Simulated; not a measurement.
**The pair F···N₂, charge −1: a pair, distance and angle**

How does the energy of the pair F···N₂, charge −1 change over two coordinates at once? A grid of runs gives the map.

Program: an electronic-structure code. Level of theory: RKS B3LYP-D4/def2-TZVPD. These are calculated values, not measurements.

## 1. The system as given

3 atoms, charge -1, spin multiplicity 1.

Atoms are counted from 1 here; the program's logs count them from 0.

Bond lengths: N2–N3 1.120 Å.

Coordinates:

```xyz
3

F    -0.0098   -0.0533   -1.7688
N     0.0890    0.4849    0.5737
N    -0.0791   -0.4315    1.1951
```

## 2. The minimum at this level

Contents of input.yaml:

```yaml
crystal:
  periodic: [false, false, false]
  atoms:
    - { symbol: F, position_ang: [-0.009831, -0.053288, -1.768802] }
    - { symbol: "N", position_ang: [0.088971, 0.484869, 0.573662] }
    - { symbol: "N", position_ang: [-0.07914, -0.431481, 1.19514] }
total_charge: -1
basis:
  gaussian: { orbitals: def2-TZVPD }
hamiltonian:
  xc: { name: B3LYP }
  dispersion: d4
output:
  forces: true
relax:
  f_tol: 0.003
  max_steps: 120
```

Started as:

```console
dft run input.yaml --threads 1 --pin off --max-ram 2560MiB --backend cpu --events-out ev --progress --plain --runs-dir out
```

The log of the run, cut to the lines that bear on the results:

```text
Warning: RAYON_NUM_THREADS=1 ignored (pool sized by the plan → 1); use --threads N
[...]
Functional definition: B3LYP
[...]
555 factors; their error is unknown
[...]
mean field -5700.19513918 eV, -209.4783076339 hartree, gradient 3.6e-5 eV, S^2 0.000000; 0 other end points of the search recorded, 0 dependent functions left out
[...]
reference -5700.19536210 eV, -209.4783158261 hartree; 12, 12 occupied and 102, 102 virtual orbitals, 555 factors
relax step   1: F+E_penalty+E_count = -5700.24092910 eV  Δ(F+E_penalty+E_count) = +0.000e0 eV  max|allowed force component| = 2.604e0 eV/Å  Δτ_max = 0.0000 Å  (30 SCF iters, accepted)
[...]
relax step   5: F+E_penalty+E_count = -5700.29267309 eV  Δ(F+E_penalty+E_count) = -9.341e-5 eV  max|allowed force component| = 1.572e-2 eV/Å  Δτ_max = 0.0089 Å  (34 SCF iters, accepted)
[...]
relax step   6: F+E_penalty+E_count = -5700.29267646 eV  Δ(F+E_penalty+E_count) = -3.362e-6 eV  max|allowed force component| = 1.345e-3 eV/Å  Δτ_max = 0.0016 Å  (34 SCF iters, accepted)
555 factors; their error is unknown
[...]
mean field -5700.24825576 eV, -209.4802596323 hartree, gradient 1.5e-5 eV, S^2 0.000000; 1 other end points of the search recorded, 0 dependent functions left out
[...]
reference -5700.24847881 eV, -209.4802678291 hartree; 12, 12 occupied and 102, 102 virtual orbitals, 555 factors
Total energy: -5700.29289950 eV, -209.4819002595 hartree
Atom 0 at    -0.014391    -0.078128    -1.851678 Å, force    -0.000018    -0.000099     0.000230 eV/Å
Atom 1 at     0.094306     0.513933     0.668839 Å, force     0.000247     0.001345    -0.000498 eV/Å
Atom 2 at    -0.079915    -0.435705     1.182839 Å, force    -0.000229    -0.001246     0.000268 eV/Å
Dipole moment:     0.016661     0.090598     1.430655 e Å
```

It took 8.8 s on 1 thread of Intel Xeon Platinum 8488C (Sapphire Rapids), shared host; peak memory 0.17 GiB.

Step by step:

| step | energy from step 1 (eV) | largest force component (eV/Å) |
| --- | --- | --- |
| 1 | 0.0000 | 2.6038 |
| 2 | -0.0450 | 0.0951 |
| 3 | -0.0502 | 0.0803 |
| 4 | -0.0517 | 0.0193 |
| 5 | -0.0517 | 0.0157 |
| 6 | -0.0517 | 0.0013 |

The bond:

| bond | before (Å) | after (Å) | change (Å) |
| --- | --- | --- | --- |
| N2–N3 | 1.120 | 1.094 | -0.026 |

## 3. Reference: N₂ by itself

Contents of input.yaml:

```yaml
crystal:
  periodic: [false, false, false]
  atoms:
    - { symbol: "N", position_ang: [0.094306, 0.513933, 0.668839] }
    - { symbol: "N", position_ang: [-0.079915, -0.435705, 1.182839] }
basis:
  gaussian: { orbitals: def2-TZVPD }
hamiltonian:
  xc: { name: B3LYP }
  dispersion: d4
output:
  forces: true
```

Started as:

```console
dft run input.yaml --threads 1 --pin off --max-ram 2560MiB --backend cpu --events-out ev --progress --plain --runs-dir out
```

The log of the run, cut to the lines that bear on the results:

```text
Warning: RAYON_NUM_THREADS=1 ignored (pool sized by the plan → 1); use --threads N
[...]
[... 1 set-up line as earlier in the session ...]
[...]
358 factors; their error is unknown
[...]
mean field -2981.65418775 eV, -109.5737703620 hartree, gradient 6.0e-6 eV, S^2 0.000000; 0 other end points of the search recorded, 0 dependent functions left out
[...]
reference -2981.65432306 eV, -109.5737753345 hartree; 7, 7 occupied and 67, 67 virtual orbitals, 358 factors
Total energy: -2981.67034938 eV, -109.5743642910 hartree
Atom 0 at     0.094306     0.513933     0.668839 Å, force    -0.072760    -0.396596     0.214661 eV/Å
Atom 1 at    -0.079915    -0.435705     1.182839 Å, force     0.072760     0.396596    -0.214661 eV/Å
Dipole moment:     0.000000     0.000000    -0.000000 e Å
```

Wall time 0.42 s (1 thread of Intel Xeon Platinum 8488C (Sapphire Rapids), shared host); peak memory 0.11 GiB.

## 4. Reference: F− by itself

Contents of input.yaml:

```yaml
crystal:
  periodic: [false, false, false]
  atoms:
    - { symbol: F, position_ang: [-0.014391, -0.078128, -1.851678] }
total_charge: -1
basis:
  gaussian: { orbitals: def2-TZVPD }
hamiltonian:
  xc: { name: B3LYP }
```

Started as:

```console
dft run input.yaml --threads 1 --pin off --max-ram 2560MiB --backend cpu --events-out ev --progress --plain --runs-dir out
```

The log of the run:

```text
Warning: RAYON_NUM_THREADS=1 ignored (pool sized by the plan → 1); use --threads N
Engine: dft, x86_64-unknown-linux-gnu
[... 1 set-up line as earlier in the session ...]
  parameter a0 = 0.2
  parameter ax = 0.72
  parameter ac = 0.81
  exchange = (1 - a0 - ax)*slater_x + ax*b88_x + a0*exact_x
  correlation = (1 - ac)*vwn_rpa_c + ac*lyp_c
197 factors; their error is unknown
mean field evaluation 1: about -2651.4952 eV, gradient 1.9e2 eV
mean field evaluation 2: about -2645.6041 eV, gradient 2.5e2 eV
mean field evaluation 4: about -2718.4265 eV, gradient 1.7e0 eV
mean field evaluation 8: about -2718.4440 eV, gradient 3.0e-2 eV
mean field -2718.44401319 eV, -99.9009748573 hartree, gradient 2.5e-6 eV, S^2 0.000000; 0 other end points of the search recorded, 0 dependent functions left out
reference -2718.44417513 eV, -99.9009808085 hartree; 5, 5 occupied and 35, 35 virtual orbitals, 197 factors
Total energy: -2718.44417513 eV, -99.9009808085 hartree
```

Run time: 0.14 s. Hardware: 1 thread of Intel Xeon Platinum 8488C (Sapphire Rapids), shared host; peak memory 0.081 GiB.

## 5. Plan of the scan

The axes are (1) distance N2···F1: 15 values from 2.177 to 4.177 Å; (2) turn of F1 about N2: 15 values from −90.0 °.

Nothing else is relaxed (both partners rigid). Energies count from the ion and the molecule far apart, frozen as in the relaxed pair, each in its own basis (no counterpoise correction). Points are written as (first, second).

Of the runs on the grid, 3 are shown in the steps below; the others differ only in the two coordinates.

## 6. Grid point (3.425 Å, 12.9°)

Contents of input.yaml:

```yaml
crystal:
  periodic: [false, false, false]
  atoms:
    - { symbol: F, position_ang: [-0.179552, -0.97823, -2.401841] }
    - { symbol: "N", position_ang: [0.094306, 0.513933, 0.668839] }
    - { symbol: "N", position_ang: [-0.079915, -0.435705, 1.182839] }
total_charge: -1
basis:
  gaussian: { orbitals: def2-TZVPD }
hamiltonian:
  xc: { name: B3LYP }
  dispersion: d4
output:
  forces: true
```

Started as:

```console
dft run input.yaml --threads 1 --pin off --max-ram 2560MiB --backend cpu --events-out ev --progress --plain --runs-dir out
```

The log of the run, cut to the lines that bear on the results:

```text
Warning: RAYON_NUM_THREADS=1 ignored (pool sized by the plan → 1); use --threads N
[...]
[... 1 set-up line as earlier in the session ...]
[...]
555 factors; their error is unknown
[...]
mean field -5700.19918282 eV, -209.4784562350 hartree, gradient 3.5e-5 eV, S^2 0.000000; 0 other end points of the search recorded, 0 dependent functions left out
[...]
reference -5700.19940726 eV, -209.4784644829 hartree; 12, 12 occupied and 102, 102 virtual orbitals, 555 factors
Total energy: -5700.23284544 eV, -209.4796933133 hartree
Atom 0 at    -0.179552    -0.978230    -2.401841 Å, force     0.004989     0.027178     0.088080 eV/Å
Atom 1 at     0.094306     0.513933     0.668839 Å, force    -0.074838    -0.407917     0.168518 eV/Å
Atom 2 at    -0.079915    -0.435705     1.182839 Å, force     0.069849     0.380739    -0.256598 eV/Å
Dipole moment:     0.108060     0.588685     1.894810 e Å
```

Wall time 1.1 s (1 thread of Intel Xeon Platinum 8488C (Sapphire Rapids), shared host); peak memory 0.15 GiB.

Energy on the map's scale: −0.118 eV.

## 7. The run at (2.226 Å, −90.0°)

input.yaml: that of step 6 with these lines changed.

```diff
@@ -3,3 +3,3 @@
   atoms:
-    - { symbol: F, position_ang: [-0.179552, -0.97823, -2.401841] }
+    - { symbol: F, position_ang: [0.485015, 2.643499, 0.151762] }
     - { symbol: "N", position_ang: [0.094306, 0.513933, 0.668839] }
```

Started as:

```console
dft run input.yaml --threads 1 --pin off --max-ram 2560MiB --backend cpu --events-out ev --progress --plain --runs-dir out
```

The log of the run, cut to the lines that bear on the results:

```text
Warning: RAYON_NUM_THREADS=1 ignored (pool sized by the plan → 1); use --threads N
[...]
[... 1 set-up line as earlier in the session ...]
[...]
555 factors; their error is unknown
[...]
mean field -5699.75975693 eV, -209.4623076313 hartree, gradient 4.3e-5 eV, S^2 0.000000; 0 other end points of the search recorded, 0 dependent functions left out
[...]
reference -5699.75997667 eV, -209.4623157065 hartree; 12, 12 occupied and 102, 102 virtual orbitals, 555 factors
Total energy: -5699.80359702 eV, -209.4639187247 hartree
Atom 0 at     0.485015     2.643499     0.151762 Å, force     0.231450     1.261493    -0.120978 eV/Å
Atom 1 at     0.094306     0.513933     0.668839 Å, force    -0.142740    -0.777894    -0.556361 eV/Å
Atom 2 at    -0.079915    -0.435705     1.182839 Å, force    -0.088710    -0.483599     0.677340 eV/Å
Dipole moment:    -0.235783    -1.285147     0.362691 e Å
```

Wall time 1.3 s (1 thread of Intel Xeon Platinum 8488C (Sapphire Rapids), shared host); peak memory 0.16 GiB.

That is 0.311 eV from the zero.

## 8. Grid point (3.090 Å, 51.4°)

input.yaml: that of step 7 with these lines changed.

```diff
@@ -3,3 +3,3 @@
   atoms:
-    - { symbol: F, position_ang: [0.485015, 2.643499, 0.151762] }
+    - { symbol: F, position_ang: [-0.410544, -2.237469, -0.643797] }
     - { symbol: "N", position_ang: [0.094306, 0.513933, 0.668839] }
```

Started as:

```console
dft run input.yaml --threads 1 --pin off --max-ram 2560MiB --backend cpu --events-out ev --progress --plain --runs-dir out
```

The log of the run, cut to the lines that bear on the results:

```text
Warning: RAYON_NUM_THREADS=1 ignored (pool sized by the plan → 1); use --threads N
[...]
[... 1 set-up line as earlier in the session ...]
[...]
555 factors; their error is unknown
[...]
mean field -5700.24790212 eV, -209.4802466361 hartree, gradient 5.1e-5 eV, S^2 0.000000; 0 other end points of the search recorded, 0 dependent functions left out
[...]
reference -5700.24812543 eV, -209.4802548428 hartree; 12, 12 occupied and 102, 102 virtual orbitals, 555 factors
Total energy: -5700.29227953 eV, -209.4818774759 hartree
Atom 0 at    -0.410544    -2.237469    -0.643797 Å, force     0.002549     0.013893    -0.002112 eV/Å
Atom 1 at     0.094306     0.513933     0.668839 Å, force     0.003834     0.020902    -0.042043 eV/Å
Atom 2 at    -0.079915    -0.435705     1.182839 Å, force    -0.006383    -0.034795     0.044155 eV/Å
Dipole moment:     0.211349     1.151799     0.833160 e Å
```

Wall time 1.5 s (1 thread of Intel Xeon Platinum 8488C (Sapphire Rapids), shared host); peak memory 0.16 GiB.

Energy on the map's scale: −0.178 eV.

## 9. The map

218 points were computed, and 7 have no value (skipped by design, atoms too close, or no result). Energies in eV, from the ion and the molecule far apart, frozen as in the relaxed pair, each in its own basis (no counterpoise correction):

```
turn of F1 about N2 (°) ↓, distance N2···F1 (Å) →   2.177   2.226   2.308   2.408   2.523   2.650   2.788   2.935   3.090   3.254   3.425   3.604   3.789   3.980   4.177
                                             90.0       –       –       –       –   3.738   2.574   1.629   0.960   0.529   0.268   0.122   0.044   0.008  −0.008  −0.012
                                             77.1       –       –       –   2.165   1.507   0.957   0.544   0.265   0.094   0.000  −0.045  −0.062  −0.062  −0.055  −0.046
                                             64.3   1.806   1.517   1.109   0.723   0.403   0.166   0.008  −0.083  −0.127  −0.141  −0.135  −0.121  −0.104  −0.086  −0.070
                                             51.4   0.936   0.736   0.470   0.234   0.054  −0.067  −0.138  −0.170  −0.178  −0.169  −0.153  −0.133  −0.113  −0.095  −0.079
                                             38.6   0.556   0.417   0.235   0.079  −0.037  −0.112  −0.153  −0.169  −0.169  −0.158  −0.142  −0.125  −0.107  −0.092  −0.078
                                             25.7   0.266   0.180   0.067  −0.028  −0.097  −0.138  −0.159  −0.163  −0.157  −0.144  −0.129  −0.113  −0.098  −0.085  −0.073
                                             12.9   0.041  −0.008  −0.070  −0.119  −0.151  −0.167  −0.169  −0.162  −0.150  −0.134  −0.118  −0.103  −0.089  −0.076  −0.066
                                              0.0  −0.073  −0.103  −0.139  −0.164  −0.177  −0.177  −0.169  −0.156  −0.139  −0.122  −0.106  −0.090  −0.077  −0.066  −0.056
                                            −12.9  −0.077  −0.103  −0.133  −0.153  −0.161  −0.159  −0.149  −0.135  −0.119  −0.103  −0.088  −0.074  −0.062  −0.053  −0.044
                                            −25.7   0.005  −0.026  −0.065  −0.093  −0.109  −0.113  −0.109  −0.100  −0.089  −0.076  −0.065  −0.054  −0.045  −0.037  −0.031
                                            −38.6   0.142   0.098   0.041  −0.004  −0.035  −0.052  −0.059  −0.058  −0.054  −0.047  −0.040  −0.033  −0.026  −0.021  −0.017
                                            −51.4   0.290   0.231   0.154   0.089   0.040   0.009  −0.010  −0.018  −0.021  −0.020  −0.017  −0.014  −0.010  −0.008  −0.005
                                            −64.3   0.404   0.333   0.239   0.158   0.095   0.053   0.026   0.010   0.002  −0.001  −0.002  −0.001   0.000   0.001   0.002
                                            −77.1   0.439   0.364   0.265   0.178   0.112   0.066   0.036   0.018   0.009   0.004   0.003   0.003   0.003   0.004   0.005
                                            −90.0   0.379   0.311   0.221   0.143   0.084   0.043   0.018   0.004  −0.003  −0.005  −0.005  −0.004  −0.002   0.000   0.001
```

On the same grid, largest force on an atom (eV/Å):

```
turn of F1 about N2 (°) ↓, distance N2···F1 (Å) →  2.177  2.226  2.308  2.408  2.523  2.650  2.788  2.935  3.090  3.254  3.425  3.604  3.789  3.980  4.177
                                             90.0      –      –      –      –   11.3    8.7    6.0    3.8    2.2    1.2    0.7    0.4    0.3    0.2    0.2
                                             77.1      –      –      –    8.9    6.9    5.0    3.4    2.3    1.5    1.0    0.6    0.4    0.3    0.2    0.2
                                             64.3    6.9    6.1    4.9    3.9    3.0    2.2    1.5    1.0    0.7    0.4    0.3    0.2    0.2    0.2    0.3
                                             51.4    4.5    3.8    2.9    2.0    1.3    0.8    0.5    0.2    0.1    0.1    0.2    0.3    0.3    0.4    0.4
                                             38.6    3.2    2.6    1.9    1.3    0.8    0.4    0.2    0.3    0.3    0.4    0.4    0.4    0.4    0.5    0.5
                                             25.7    2.0    1.7    1.2    0.8    0.5    0.4    0.4    0.4    0.5    0.5    0.5    0.5    0.5    0.5    0.5
                                             12.9    1.2    0.9    0.7    0.4    0.2    0.3    0.3    0.4    0.4    0.4    0.5    0.5    0.5    0.5    0.5
                                              0.0    0.8    0.7    0.5    0.3    0.1    0.1    0.2    0.3    0.3    0.4    0.4    0.4    0.4    0.4    0.5
                                            −12.9    1.1    0.9    0.7    0.5    0.3    0.2    0.1    0.2    0.2    0.3    0.3    0.4    0.4    0.4    0.4
                                            −25.7    1.4    1.2    1.0    0.7    0.5    0.4    0.2    0.2    0.2    0.2    0.3    0.3    0.3    0.4    0.4
                                            −38.6    1.5    1.3    1.1    0.8    0.6    0.4    0.3    0.2    0.2    0.2    0.3    0.3    0.3    0.3    0.4
                                            −51.4    1.4    1.2    0.9    0.7    0.5    0.4    0.3    0.2    0.2    0.2    0.2    0.3    0.3    0.3    0.3
                                            −64.3    1.6    1.3    1.0    0.7    0.4    0.3    0.2    0.2    0.2    0.2    0.2    0.3    0.3    0.3    0.3
                                            −77.1    1.7    1.4    1.0    0.7    0.5    0.3    0.2    0.1    0.1    0.2    0.2    0.2    0.3    0.3    0.3
                                            −90.0    1.5    1.3    0.9    0.6    0.4    0.3    0.2    0.2    0.2    0.2    0.2    0.3    0.3    0.3    0.3
```

## 10. Results

```
                                            quantity                                                                         value
                                        lowest point                                                   (3.090 Å, 51.4°), −0.178 eV
highest computed point (blank points may lie higher)                                   (2.523 Å, 90.0°), 3.916 eV above the lowest
                     largest force on an atom (eV/Å)  0.1 at (3.090 Å, 51.4°) to 11.3 at (2.523 Å, 90.0°); 0.1 at the lowest point
                             time for the whole task                                              4.9 min on 1 thread, shared host
```

The lowest computed point is at (3.090 Å, 51.4°), −0.178 eV from the ion and the molecule far apart, frozen as in the relaxed pair, each in its own basis (no counterpoise correction). The grid is coarse, so the true minimum lies between grid points and may sit elsewhere than the lowest one. The highest computed point, (2.523 Å, 90.0°), lies 3.916 eV above the lowest. Without a counterpoise correction the wells come out somewhat too deep.
